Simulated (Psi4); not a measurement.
# revPBE/cc-pVDZ run of AlHBrF (SMILES [F][AlH][Br])

Aim: the vertical singlet–triplet gap of AlHBrF at revPBE/cc-pVDZ, from 2 runs. 

The results are computed with Psi4 1.11.

## (1) Starting point

AlHBrF has 4 atoms, charge 0, and is taken as a singlet. As SMILES, `[F][AlH][Br]`. The shape is that of a PBE0-D4/def2-TZVP optimisation.

Bond lengths: F1–Al2 1.641 Å, Al2–Br3 2.237 Å, Al2–H4 1.563 Å. Angles: F1–Al2–Br3 117.7°, F1–Al2–H4 119.7°, Br3–Al2–H4 122.6°.

## (2) A single-point energy at revPBE/cc-pVDZ

job.in

```
memory 1600 mb

molecule mol {
  0 1
  F
  Al 1 1.640878
  Br 2 2.236947 1 117.71446
  H 2 1.562875 1 119.7128 3 -179.9912
  symmetry c1
  no_reorient
  no_com
}

set globals {
  basis                cc-pVDZ
  puream               true
  e_convergence        1e-09
  d_convergence        1e-08
  scf_type             pk
  dft_radial_points    99
  dft_spherical_points 590
}

energy_value, wavefunction = energy("revpbe", return_wfn=True)
oeprop(wavefunction, "QUADRUPOLE", "MULLIKEN_CHARGES", "WIBERG_LOWDIN_INDICES")
```

Command:

```bash
$ psi4 job.in job.out -n 1
```

job.out:

```text
Psi4 1.11 release

   => Loading Basis Set <=

    Name: CC-PVDZ
    Role: ORBITAL
    Keyword: BASIS

         ---------------------------------------------------------
                                   SCF
                              RKS Reference
                        1 Threads,   1525 MiB Core
         ---------------------------------------------------------

  ==> Geometry <==

    Molecular point group: c1
    Full point group: C1

    Geometry (in Angstrom), charge = 0, multiplicity = 1:

       Center              X                  Y                   Z               Mass
    ------------   -----------------  -----------------  -----------------  -----------------
         F            0.000001668795     1.230402976544    -2.051561085249    18.998403162730
         AL           0.000001668795     1.230402976544    -0.410683085249    26.981538530000
         BR           0.000001668795    -0.749913149396     0.629643749043    78.918337600000
         H           -0.000206811259     2.587792415578     0.363960144220     1.007825032230

  Running in c1 symmetry.

  Rotational constants: A =      0.82627  B =      0.07795  C =      0.07123 [cm^-1]
  Rotational constants: A =  24770.90950  B =   2336.78785  C =   2135.34774 [MHz]
  Nuclear repulsion =  207.028639397179461

  Charge       = 0
  Multiplicity = 1
  Electrons    = 58
  Nalpha       = 29
  Nbeta        = 29

  ==> Algorithm <==

  SCF Algorithm Type is PK.
  DIIS enabled.
  MOM disabled.
  Fractional occupation disabled.
  Guess Type is SAD.
  Energy threshold   = 1.00e-09
  Density threshold  = 1.00e-08
  Integral threshold = 1.00e-12

  ==> Primary Basis <==

  Basis Set: CC-PVDZ
    Blend: CC-PVDZ
    Number of shells: 28
    Number of basis functions: 64
    Number of Cartesian functions: 68
    Spherical Harmonics?: true
    Max angular momentum: 2

  ==> DFT Potential <==

   => LibXC <=

    Version 7.1.2

   => Composite Functional: REVPBE <=

    revPBE GGA Exchange-Correlation Functional

    Deriv               =              1
    GGA                 =           TRUE
    Meta                =          FALSE

    Exchange Hybrid     =          FALSE
    MP2 Hybrid          =          FALSE

   => Exchange Functionals <=

    1.0000   XC_GGA_X_PBE_R

   => Correlation Functionals <=

    1.0000     XC_GGA_C_PBE

   => LibXC Density Thresholds  <==

    XC_GGA_C_PBE:  1.00E-12
    XC_GGA_X_PBE_R:  1.00E-15

   => Molecular Quadrature <=

    Radial Scheme          =       TREUTLER
    Pruning Scheme         =           NONE
    Nuclear Scheme         =       TREUTLER

    Blocking Scheme        =         OCTREE
    BS radius alpha        =              1
    Pruning alpha          =              1
    Radial Points          =             99
    Spherical Points       =            590
    Total Points           =         222119
    Total Blocks           =           1709
    Max Points             =            256
    Max Functions          =             64
    Weights Tolerance      =       1.00E-15

  ==> Integral Setup <==

  Using in-core PK algorithm.
   Calculation information:
      Number of atoms:                   4
      Number of AO shells:              28
      Number of primitives:            167
      Number of atomic orbitals:        68
      Number of basis functions:        64

      Integral cutoff                 1.00e-12
      Number of threads:                 1

  Performing in-core PK
  Using 4328480 doubles for integral storage.
  We computed 79293 shell quartets total.
  Whereas there are 82621 unique shell quartets.

  ==> DiskJK: Disk-Based J/K Matrices <==

    J tasked:                  Yes
    K tasked:                   No
    wK tasked:                  No
    Memory [MiB]:              797
    Schwarz Cutoff:          1E-12

  Cached 100.0% of DFT collocation blocks in 0.339 [GiB].

  Minimum eigenvalue in the overlap matrix is 2.1417450224E-02.
  Reciprocal condition number of the overlap matrix is 6.6762309094E-03.
    Using symmetric orthogonalization.

  ==> Pre-Iterations <==

  SCF Guess: Superposition of Atomic Densities via on-the-fly atomic UHF (no occupation information).

   -------------------------
    Irrep   Nso     Nmo
   -------------------------
     A         64      64
   -------------------------
    Total      64      64
   -------------------------

  ==> Iterations <==

                        Total Energy        Delta E     RMS |[F,P]|

   @RKS iter SAD: -2915.12306196923373   -2.91512e+03   0.00000e+00
   @RKS iter   1: -2916.57692147210855   -1.45386e+00   1.23755e-02 DIIS/ADIIS
   @RKS iter   2: -2916.24028326660982    3.36638e-01   1.93015e-02 DIIS/ADIIS
   @RKS iter   3: -2916.77746282345515   -5.37180e-01   4.71666e-03 DIIS/ADIIS
   @RKS iter   4: -2916.81217265654323   -3.47098e-02   1.00732e-03 DIIS/ADIIS
   @RKS iter   5: -2916.81369052122136   -1.51786e-03   4.22713e-04 DIIS/ADIIS
   @RKS iter   6: -2916.81427310552817   -5.82584e-04   8.18704e-05 DIIS
   @RKS iter   7: -2916.81428760140625   -1.44959e-05   1.83657e-05 DIIS
   @RKS iter   8: -2916.81428824810018   -6.46694e-07   4.24509e-06 DIIS
   @RKS iter   9: -2916.81428828792014   -3.98200e-08   2.53370e-07 DIIS
   @RKS iter  10: -2916.81428828806384   -1.43700e-10   9.91986e-08 DIIS
   @RKS iter  11: -2916.81428828808930   -2.54659e-11   7.53261e-09 DIIS
  Energy and wave function converged.

  ==> Post-Iterations <==

   Electrons on quadrature grid:
      Ntotal   =   58.0000028372 ; deviation = 2.837e-06

    Orbital Energies [Eh]
    ---------------------

    Doubly Occupied:

       1A   -481.059182     2A    -61.846232     3A    -55.751080
       4A    -55.749720     5A    -55.749289     6A    -55.472120
       7A    -24.263092     8A     -8.431848     9A     -6.302633
      10A     -6.297001    11A     -6.295574    12A     -3.999936
      13A     -2.601630    14A     -2.597343    15A     -2.593949
      16A     -2.500047    17A     -2.498641    18A     -2.497597
      19A     -2.493348    20A     -2.493298    21A     -1.058030
      22A     -0.711173    23A     -0.417326    24A     -0.357266
      25A     -0.354401    26A     -0.354065    27A     -0.302129
      28A     -0.282421    29A     -0.272858

    Virtual:

      30A     -0.070143    31A     -0.045853    32A      0.012746
      33A      0.086386    34A      0.122139    35A      0.166027
      36A      0.166328    37A      0.209301    38A      0.210043
      39A      0.265966    40A      0.290689    41A      0.319217
      42A      0.411009    43A      0.497348    44A      0.518680
      45A      0.529601    46A      0.533752    47A      0.562772
      48A      0.587149    49A      0.614972    50A      0.658603
      51A      0.807675    52A      0.988674    53A      1.221110
      54A      1.241755    55A      1.268864    56A      1.352232
      57A      1.481458    58A      1.740092    59A      2.238917
      60A      3.467302    61A      3.471926    62A      3.484731
      63A      3.515508    64A      3.559319

    Final Occupation by Irrep:
              A
    DOCC [    29 ]
    NA   [    29 ]
    NB   [    29 ]

  @RKS Final Energy: -2916.81428828808930

   => Energetics <=

    Nuclear Repulsion Energy =            207.0286393971794610
    One-Electron Energy =               -4471.6246839365849155
    Two-Electron Energy =                1468.3246260010637343
    DFT Exchange-Correlation Energy =    -120.5428697497470836
    Empirical Dispersion Energy =           0.0000000000000000
    VV10 Nonlocal Energy =                  0.0000000000000000
    Total Energy =                      -2916.8142882880893012

Computation Completed

Properties will be evaluated at   0.000000,   0.000000,   0.000000 [a0]

Properties computed using the SCF density matrix

 Multipole Moments:

 ------------------------------------------------------------------------------------
     Multipole            Electronic (a.u.)      Nuclear  (a.u.)        Total (a.u.)
 ------------------------------------------------------------------------------------

 L = 1.  Multiply by 2.5417464519 to convert [e a0] to [Debye]
 Dipole X            :          0.0003187           -0.0002111            0.0001076
 Dipole Y            :         -6.1741901            6.4433948            0.2692046
 Dipole Z            :          2.9825970           -2.6483350            0.3342620
 Magnitude           :                                                    0.4291879

 ------------------------------------------------------------------------------------

	total time  =         24 seconds =       0.40 minutes

Properties will be evaluated at   0.000000,   0.000000,   0.000000 [a0]
OEProp: No title given, name of density matrix used for the following properties is 'SCF density'

 Multipole Moments:

 ------------------------------------------------------------------------------------
     Multipole            Electronic (a.u.)      Nuclear  (a.u.)        Total (a.u.)
 ------------------------------------------------------------------------------------

 L = 1.  Multiply by 2.5417464519 to convert [e a0] to [Debye]
 Dipole X            :          0.0003187           -0.0002111            0.0001076
 Dipole Y            :         -6.1741901            6.4433948            0.2692046
 Dipole Z            :          2.9825970           -2.6483350            0.3342620
 Magnitude           :                                                    0.4291879

 L = 2.  Multiply by 1.3450342976 to convert [e a0^2] to [Debye ang]
 Quadrupole XX       :        -24.4257197            0.0000002          -24.4257196
 Quadrupole XY       :          0.0024337           -0.0019063            0.0005274
 Quadrupole XZ       :          0.0002923           -0.0002793            0.0000130
 Quadrupole YY       :       -239.7389929          213.1398002          -26.5991927
 Quadrupole YZ       :        160.8936714         -160.2393101            0.6543613
 Quadrupole ZZ       :       -223.3934271          193.1266659          -30.2667612
 Traceless XX        :        138.0936602         -135.4221553            2.6715049
 Traceless YY        :        -77.2196130           77.7176447            0.4980318
 Traceless ZZ        :        -60.8740472           57.7045105           -3.1695367

 ------------------------------------------------------------------------------------
  Mulliken Charges: (a.u.)
   Center  Symbol    Alpha    Beta     Spin     Total
       1     F     4.67183  4.67183  0.00000 -0.34367
       2    AL     6.20867  6.20867  0.00000  0.58266
       3    BR    17.58130 17.58130  0.00000 -0.16260
       4     H     0.53819  0.53819  0.00000 -0.07639

   Total alpha = 29.00000, Total beta = 29.00000, Total charge = -0.00000

  Wiberg Bond Indices using Orthogonal Lowdin Orbitals:

  Irrep: 1 Size: 4 x 4

                 1                   2                   3                   4

    1     0.00000000000000     1.57983601305007     0.03441207068041     0.01638509671635
    2     1.57983601305007     0.00000000000000     1.72145323032447     0.98551669025757
    3     0.03441207068041     1.72145323032447     0.00000000000000     0.02774553375515
    4     0.01638509671635     0.98551669025757     0.02774553375515     0.00000000000000

  Atomic Valences:

 #  #
 Irrep: 1
      1:    1.630633180446823
      2:    4.286805933632108
      3:    1.783610834760036
      4:    1.029647320729069

    Psi4 run time: 0:00:23.75
```

Run time: 25 s. Hardware: 1 thread of Intel Xeon Platinum 8259CL at 2.50GHz (Skylake/Cascade Lake), shared host; peak memory 0.82 GiB.

(Continued in part 2 of 2.)
